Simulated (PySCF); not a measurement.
**C₈H₇N: runs on many settings**

Which settings matter for C₈H₇N (`C=C1C=C(C)C(C#N)=C1`)?

The runs use PySCF 2.14.0, with density-fitted response routines of our own; the level of theory stands in each step. All values are computed, except where a source is named. Atoms count from 0, in the outputs and in this text.

### Step 1. Starting geometry

16 atoms, charge 0, multiplicity 1; geometry from: GFN2-xTB.

Bonds of the start (Å): C0–C1 1.34, C1–C2 1.46, C2–C3 1.35, C3–C4 1.48, C3–C5 1.48, C5–C6 1.40, C6–N7 1.15, C5–C8 1.35, C8–C1 1.46, C0–H9 1.08, C0–H10 1.08, C2–H11 1.07, C4–H12 1.09, C4–H13 1.09, C4–H14 1.09, C8–H15 1.07.

### Step 2. NMR shieldings: PBE0/pcSseg-1

What the job is given:

```
{"job": {"kind": "nmr", "xc": "PBE0", "basis": "pcSseg-1"}, "charge": 0, "multiplicity": 1}
C      2.773181    -0.127854     0.678888
C      1.461390    -0.127023     0.421663
C      0.745688     0.695267    -0.548695
C     -0.564188     0.392105    -0.506093
C     -1.690304     0.951121    -1.294062
C     -0.748250    -0.658468     0.515429
C     -1.991140    -1.223036     0.830589
N     -3.018396    -1.673920     1.075452
C      0.453017    -0.962667     1.062560
H      3.201750    -0.780652     1.421000
H      3.450121     0.524377     0.152885
H      1.221364     1.420796    -1.181056
H     -2.186331     0.160545    -1.858072
H     -1.335718     1.711986    -1.984733
H     -2.434751     1.390262    -0.629176
H      0.654969    -1.683894     1.832008
```

With the program's defaults for keys left out, this is: GIAO PBE0/pcSseg-1 NMR shielding, non-relativistic, gas phase.

On the command line:

```bash
$ OMP_NUM_THREADS=1 python probes_run.py task.json out
```

The driver reads the jobs from task.json and runs them one after another.

What it wrote:

```text
coarse grid: 14096 points
cycle   1  E = -363.1648084833  dE =  1.559e+00  |g| = 4.697e-01  |ddm| = 4.175e+00
cycle   2  E = -363.0590352772  dE =  1.058e-01  |g| = 8.541e-01  |ddm| = 1.518e+00
cycle   3  E = -363.2156157138  dE = -1.566e-01  |g| = 1.732e-01  |ddm| = 9.711e-01
cycle   4  E = -363.2222780931  dE = -6.662e-03  |g| = 5.123e-02  |ddm| = 2.002e-01
cycle   5  E = -363.2227607143  dE = -4.826e-04  |g| = 2.785e-02  |ddm| = 7.479e-02
cycle   6  E = -363.2229571309  dE = -1.964e-04  |g| = 5.345e-03  |ddm| = 2.739e-02
cycle   7  E = -363.2229649158  dE = -7.785e-06  |g| = 1.863e-03  |ddm| = 7.781e-03
final grid: 138264 points
cycle   8  E = -363.2758274019  dE = -3.124e-05  |g| = 7.505e-03  |ddm| = 4.443e-02
cycle   9  E = -363.2758176519  dE =  9.750e-06  |g| = 9.620e-03  |ddm| = 1.782e-02
cycle  10  E = -363.2758412837  dE = -2.363e-05  |g| = 2.373e-03  |ddm| = 1.114e-02
cycle  11  E = -363.2758427879  dE = -1.504e-06  |g| = 3.596e-04  |ddm| = 2.510e-03
cycle  12  E = -363.2758428131  dE = -2.521e-08  |g| = 1.772e-04  |ddm| = 5.085e-04
cycle  13  E = -363.2758428197  dE = -6.565e-09  |g| = 7.311e-05  |ddm| = 2.003e-04
cycle  14  E = -363.2758428208  dE = -1.166e-09  |g| = 2.380e-05  |ddm| = 8.093e-05
cycle  15  E = -363.2758428210  dE = -1.257e-10  |g| = 5.715e-06  |ddm| = 2.577e-05
converged SCF energy = -363.2758428210

GIAO shielding tensors (ppm)
atom      isotropic    diamagn.    paramagn.     s11        s22        s33       span
  0 C       49.886     249.513    -199.627    -44.734     32.008    162.385    207.120
  1 C       29.019     261.143    -232.123    -74.884     21.951    139.991    214.875
  2 C       61.050     250.297    -189.248    -31.224     78.032    136.340    167.564
  3 C       33.644     258.881    -225.237    -67.982     33.759    135.155    203.137
  4 C      169.830     244.097     -74.268    158.163    166.187    185.139     26.976
  5 C       61.180     257.622    -196.442    -33.109     80.909    135.739    168.848
  6 C       66.074     258.220    -192.146    -51.234    -42.958    292.416    343.650
  7 N      -62.518     342.030    -404.548   -215.924   -186.307    214.676    430.601
  8 C       41.798     247.507    -205.709    -67.430     51.853    140.971    208.401
  9 H       25.435      28.929      -3.494     22.837     24.258     29.211      6.374
 10 H       25.416      29.507      -4.091     22.974     24.120     29.154      6.180
 11 H       25.567      34.181      -8.614     23.870     24.528     28.302      4.432
 12 H       29.329      27.672       1.658     25.145     27.762     35.081      9.935
 13 H       29.452      28.171       1.281     24.702     28.492     35.161     10.459
 14 H       29.329      27.676       1.653     25.134     27.781     35.071      9.938
 15 H       24.781      32.497      -7.715     22.590     23.737     28.017      5.427
```

It took 60 s on 1 thread of Arm Neoverse N1, shared host; peak memory 0.84 GiB.

Shifts follow as δ = σ(reference) − σ, with reference shieldings (ppm) from runs at the same level and on the same kind of geometry: 1H TMS 31.72, 13C TMS 186.9, 15N NH3 267.7. The references are single molecules in the gas phase, so shifts against H2O, NH3, PH3, H3PO4 or CFCl3 are not on the usual liquid scales and can be off by tens of ppm. Atoms listed in one row are averaged.

| atoms | environment | σ (ppm) | δ (ppm) | δ scaled to CDCl3 |
| --- | --- | --- | --- | --- |
| C1 | fully substituted alkene carbon | 29.0 | 157.9 | 152.2 |
| C3 | fully substituted alkene carbon | 33.6 | 153.3 | 147.7 |
| C8 | alkene CH | 41.8 | 145.1 | 139.7 |
| C0 | terminal =CH2 carbon | 49.9 | 137.0 | 131.8 |
| C2 | alkene CH | 61.0 | 125.9 | 120.9 |
| C5 | fully substituted alkene carbon | 61.2 | 125.7 | 120.8 |
| C6 | nitrile carbon | 66.1 | 120.9 | 116.0 |
| C4 | allylic methyl carbon | 169.8 | 17.1 | 14.8 |
| H15 | hydrogen on an alkene CH | 24.78 | 6.94 | 6.64 |
| H10 | hydrogen on a terminal =CH2 carbon | 25.42 | 6.30 | 6.05 |
| H9 | hydrogen on a terminal =CH2 carbon | 25.44 | 6.28 | 6.03 |
| H11 | hydrogen on an alkene CH | 25.57 | 6.15 | 5.90 |
| H12, H13, H14 | hydrogen on an allylic methyl carbon | 29.37 | 2.35 | 2.32 |
| N7 | nitrile nitrogen | -62.5 | 330.2 | – |

The scaled column applies a straight-line fit of computed shieldings to shifts measured in CDCl3 (root-mean-square error 0.16 ppm for H, 1.9 ppm for C).

Charges from the same density, by scheme (e):

| atoms | Mulliken | IAO | Hirshfeld | ESP fit |
| --- | --- | --- | --- | --- |
| C0 | 0.06 | -0.25 | -0.04 | -0.45 |
| C1 | -0.34 | 0.02 | 0.00 | 0.36 |
| C2 | 0.01 | -0.20 | -0.08 | -0.56 |
| C3 | -0.26 | 0.03 | 0.02 | 0.40 |
| C4 | -0.07 | -0.43 | -0.11 | -0.61 |
| C5 | -0.16 | -0.06 | 0.00 | -0.22 |
| C6 | 0.12 | 0.14 | 0.08 | 0.49 |
| N7 | -0.24 | -0.24 | -0.22 | -0.49 |
| C8 | 0.09 | -0.14 | -0.04 | -0.32 |

Mayer bond orders: C0–C1 1.84, C1–C2 1.08, C2–C3 1.71, C3–C4 1.10, C3–C5 1.06, C5–C6 1.03, C6–N7 3.00, C5–C8 1.62, C8–C1 1.06.

Ring of atoms C1, C2, C3, C5, C8: NICS(0) -0.9, NICS(1) -4.5, NICS(1)zz -5.1 ppm (means of both faces).

### Step 3. Excited states and response: PBE0/def2-SVPD

Settings changed since step 2:

```diff
@@ -1,2 +1,2 @@
-{"job": {"kind": "nmr", "xc": "PBE0", "basis": "pcSseg-1"}, "charge": 0, "multiplicity": 1}
+{"job": {"kind": "uv", "xc": "PBE0", "basis": "def2-SVPD", "nstates": 6, "ntriplets": 2}, "charge": 0, "multiplicity": 1}
 C      2.773181    -0.127854     0.678888
```

With the program's defaults for keys left out, this is: TDDFT PBE0/def2-SVPD, vertical, gas phase, core orbitals frozen in the response.

What it wrote:

```text
coarse grid: 14096 points
cycle   1  E = -362.9643306870  dE =  1.477e+00  |g| = 4.528e-01  |ddm| = 9.858e+00
cycle   2  E = -362.8594670773  dE =  1.049e-01  |g| = 8.360e-01  |ddm| = 2.564e+00
cycle   3  E = -363.0129514950  dE = -1.535e-01  |g| = 1.635e-01  |ddm| = 1.487e+00
cycle   4  E = -363.0189792636  dE = -6.028e-03  |g| = 5.138e-02  |ddm| = 4.257e-01
cycle   5  E = -363.0194815716  dE = -5.023e-04  |g| = 2.777e-02  |ddm| = 1.571e-01
cycle   6  E = -363.0196812642  dE = -1.997e-04  |g| = 4.980e-03  |ddm| = 5.740e-02
cycle   7  E = -363.0196882808  dE = -7.017e-06  |g| = 1.813e-03  |ddm| = 1.692e-02
final grid: 138264 points
cycle   8  E = -363.0717003134  dE = -2.973e-05  |g| = 7.154e-03  |ddm| = 1.765e-01
cycle   9  E = -363.0716901999  dE =  1.011e-05  |g| = 9.373e-03  |ddm| = 4.183e-02
cycle  10  E = -363.0717133445  dE = -2.314e-05  |g| = 2.294e-03  |ddm| = 2.511e-02
cycle  11  E = -363.0717147898  dE = -1.445e-06  |g| = 3.412e-04  |ddm| = 6.256e-03
cycle  12  E = -363.0717148141  dE = -2.433e-08  |g| = 1.594e-04  |ddm| = 1.160e-03
cycle  13  E = -363.0717148195  dE = -5.347e-09  |g| = 6.867e-05  |ddm| = 3.404e-04
cycle  14  E = -363.0717148205  dE = -1.054e-09  |g| = 2.362e-05  |ddm| = 1.731e-04
cycle  15  E = -363.0717148207  dE = -1.286e-10  |g| = 6.209e-06  |ddm| = 4.696e-05
converged SCF energy = -363.0717148207

Static polarisability (au): isotropic 102.865, principal 57.688 91.057 159.850

Singlet excitations
state   eV       nm        f      main configurations
  1   3.2133    385.8   0.00182   H->L 0.99
  2   4.8486    255.7   0.38336   H-1->L 0.87, H->L+1 0.10
  3   5.4782    226.3   0.00004   H-2->L 0.96
  4   6.1284    202.3   0.00028   H-4->L 0.51, H-5->L 0.45
  5   6.3347    195.7   0.57651   H->L+1 0.74, H-1->L 0.09
  6   6.3504    195.2   0.00391   H->L+2 0.61, H->L+3 0.20, H->L+4 0.10

Triplet excitations (Tamm-Dancoff, eV): 2.1464 2.7369
```

Wall time 88 s (1 thread of Arm Neoverse N1, shared host); peak memory 0.96 GiB.

The orbitals next to the gap, with their largest atomic shares:

| orbital | eV | atoms |
| --- | --- | --- |
| HOMO−3 | -10.17 | N7 29 %, C6 26 %, C1 14 % |
| HOMO−2 | -9.52 | N7 42 %, C6 31 %, C5 8 % |
| HOMO−1 | -7.82 | C0 24 %, C1 18 %, C5 13 % |
| HOMO | -6.93 | C2 27 %, C8 21 %, C3 18 % |
| LUMO | -2.71 | C0 27 %, C8 15 %, C5 13 % |
| LUMO+1 | 0.11 | C3 18 %, N7 17 %, C6 14 % |
| LUMO+2 | 0.60 | C0 19 %, C6 9 %, C2 9 % |

With each of the 6 states as a Gaussian band of 0.4 eV half-width at 1/e, the curve within the window shown has maxima at 255 nm (ε 16,000), 195 nm (ε 23,000) L/(mol cm). Beyond the last state computed it falls off for lack of states. The curve at chosen wavelengths:

| nm | ε (L/mol/cm) |
| --- | --- |
| 186 | 12613 |
| 198 | 22436 |
| 209 | 8041 |
| 221 | 1261 |
| 232 | 3601 |
| 244 | 11353 |
| 255 | 15520 |
| 267 | 11706 |
| 278 | 5835 |
| 290 | 1901 |
| 301 | 529 |
| 313 | 109 |
| 324 | 29 |
| 336 | 22 |
| 347 | 34 |
| 359 | 52 |
| 370 | 66 |
| 382 | 73 |
| 393 | 72 |
| 405 | 63 |
| 416 | 52 |
| 428 | 39 |
| 439 | 28 |
| 451 | 19 |
| 462 | 13 |
| 474 | 8 |

Further results of this job:

| property | computed |
| --- | --- |
| dipole moment (D) | 4.84 |
| polarisability (Å³) | 15.24 |
| HOMO–LUMO gap (eV) | 4.22 |
| −ε(HOMO) (eV) | 6.93 |

### Step 4. Excited states and response: PBE/ANO-RCC-VDZP in methanol

Settings changed since step 3:

```diff
@@ -1,2 +1,2 @@
-{"job": {"kind": "uv", "xc": "PBE0", "basis": "def2-SVPD", "nstates": 6, "ntriplets": 2}, "charge": 0, "multiplicity": 1}
+{"job": {"kind": "uv", "xc": "PBE", "basis": "ANO-RCC-VDZP", "solvent": "methanol", "nstates": 3, "ntriplets": 2, "tda": true, "scf": {"level_shift": 0.1}}, "charge": 0, "multiplicity": 1}
 C      2.773181    -0.127854     0.678888
```

Level: TDA PBE/ANO-RCC-VDZP, vertical, IEF-PCM methanol (non-equilibrium linear response), core orbitals frozen in the response.

What it wrote:

```text
final grid: 138264 points
cycle   1  E = -363.3317854329  dE =  1.206e+00  |g| = 5.173e-01  |ddm| = 5.961e+00
cycle   2  E = -363.2332490923  dE =  9.854e-02  |g| = 8.703e-01  |ddm| = 1.279e+00
cycle   3  E = -363.3945088315  dE = -1.613e-01  |g| = 1.605e-01  |ddm| = 6.327e-01
cycle   4  E = -363.4017030216  dE = -7.194e-03  |g| = 2.577e-02  |ddm| = 1.786e-01
cycle   5  E = -363.4018433038  dE = -1.403e-04  |g| = 1.255e-02  |ddm| = 4.007e-02
cycle   6  E = -363.4018797354  dE = -3.643e-05  |g| = 3.565e-03  |ddm| = 1.245e-02
cycle   7  E = -363.4018826554  dE = -2.920e-06  |g| = 1.188e-03  |ddm| = 4.049e-03
cycle   8  E = -363.4018829791  dE = -3.237e-07  |g| = 4.078e-04  |ddm| = 1.280e-03
cycle   9  E = -363.4018830202  dE = -4.110e-08  |g| = 1.288e-04  |ddm| = 4.494e-04
cycle  10  E = -363.4018830244  dE = -4.207e-09  |g| = 3.594e-05  |ddm| = 1.390e-04
cycle  11  E = -363.4018830247  dE = -2.815e-10  |g| = 2.120e-05  |ddm| = 5.378e-05
level shift removed, Fock matrix diagonalised once more
converged SCF energy = -363.4018830247

Static polarisability (au): isotropic 132.342, principal 58.414 112.077 226.534

Singlet excitations
state   eV       nm        f      main configurations
  1   3.0236    410.1   0.00345   H->L 0.95
  2   4.6347    267.5   0.25008   H-1->L 0.58, H->L+1 0.30, H-4->L 0.09
  3   4.9879    248.6   0.00001   H-2->L 0.99

Triplet excitations (Tamm-Dancoff, eV): 2.0581 2.7995
```

Wall time 59 s (1 thread of Arm Neoverse N1, shared host); peak memory 0.88 GiB.

In short: HOMO -5.56 eV, LUMO -3.14 eV; lowest singlet 3.02 eV.

### Step 5. NMR shieldings: PBE0/6-311G**

Settings changed since step 4:

```diff
@@ -1,2 +1,2 @@
-{"job": {"kind": "uv", "xc": "PBE", "basis": "ANO-RCC-VDZP", "solvent": "methanol", "nstates": 3, "ntriplets": 2, "tda": true, "scf": {"level_shift": 0.1}}, "charge": 0, "multiplicity": 1}
+{"job": {"kind": "nmr", "xc": "PBE0", "basis": "6-311G**", "pop": false, "scf": {"aux": "def2-universal-jkfit"}, "grid": 1}, "charge": 0, "multiplicity": 1}
 C      2.773181    -0.127854     0.678888
```

Method: GIAO PBE0/6-311G** NMR shielding, non-relativistic, gas phase.

What it wrote:

```text
final grid: 63864 points
cycle   1  E = -363.3438153450  dE =  1.565e+00  |g| = 4.786e-01  |ddm| = 3.781e+00
cycle   2  E = -363.2348158972  dE =  1.090e-01  |g| = 8.680e-01  |ddm| = 1.773e+00
cycle   3  E = -363.3959219504  dE = -1.611e-01  |g| = 1.767e-01  |ddm| = 1.173e+00
cycle   4  E = -363.4027036015  dE = -6.782e-03  |g| = 5.586e-02  |ddm| = 1.811e-01
cycle   5  E = -363.4032685034  dE = -5.649e-04  |g| = 3.098e-02  |ddm| = 7.389e-02
cycle   6  E = -363.4035119303  dE = -2.434e-04  |g| = 5.402e-03  |ddm| = 2.643e-02
cycle   7  E = -363.4035197032  dE = -7.773e-06  |g| = 2.017e-03  |ddm| = 7.767e-03
cycle   8  E = -363.4035206251  dE = -9.218e-07  |g| = 8.061e-04  |ddm| = 2.191e-03
cycle   9  E = -363.4035207843  dE = -1.593e-07  |g| = 1.442e-04  |ddm| = 7.340e-04
cycle  10  E = -363.4035207888  dE = -4.488e-09  |g| = 6.820e-05  |ddm| = 1.863e-04
cycle  11  E = -363.4035207899  dE = -1.077e-09  |g| = 1.904e-05  |ddm| = 7.564e-05
cycle  12  E = -363.4035207900  dE = -7.799e-11  |g| = 6.065e-06  |ddm| = 1.621e-05
converged SCF energy = -363.4035207900

GIAO shielding tensors (ppm)
atom      isotropic    diamagn.    paramagn.     s11        s22        s33       span
  0 C       56.056     249.767    -193.710    -36.617     39.947    164.839    201.457
  1 C       33.522     259.248    -225.726    -68.842     26.842    142.567    211.409
  2 C       65.694     253.549    -187.855    -24.964     83.100    138.947    163.911
  3 C       38.081     258.203    -220.123    -62.026     38.752    137.516    199.543
  4 C      173.238     242.447     -69.209    161.713    169.191    188.809     27.097
  5 C       64.714     259.002    -194.288    -28.040     84.061    138.120    166.159
  6 C       71.354     253.353    -181.999    -43.333    -35.130    292.524    335.857
  7 N      -56.267     347.224    -403.491   -205.779   -178.941    215.920    421.699
  8 C       46.764     251.243    -204.479    -60.474     57.123    143.644    204.119
  9 H       25.832      29.502      -3.670     23.242     24.719     29.536      6.293
 10 H       25.816      29.964      -4.148     23.356     24.598     29.494      6.139
 11 H       25.927      33.403      -7.476     24.358     24.568     28.854      4.496
 12 H       29.757      28.587       1.171     25.726     28.339     35.206      9.480
 13 H       29.877      28.832       1.045     25.214     29.131     35.286     10.072
 14 H       29.756      28.586       1.170     25.712     28.358     35.197      9.485
 15 H       25.099      31.584      -6.485     22.682     24.167     28.447      5.765
```

Run time: 38 s. Hardware: 1 thread of Arm Neoverse N1, shared host; peak memory 0.87 GiB.

In short: δ C1 156.9, C3 152.3, C8 143.6, C0 134.3, H15 6.98, H10 6.27 ppm.

[end of part 1 of 2]
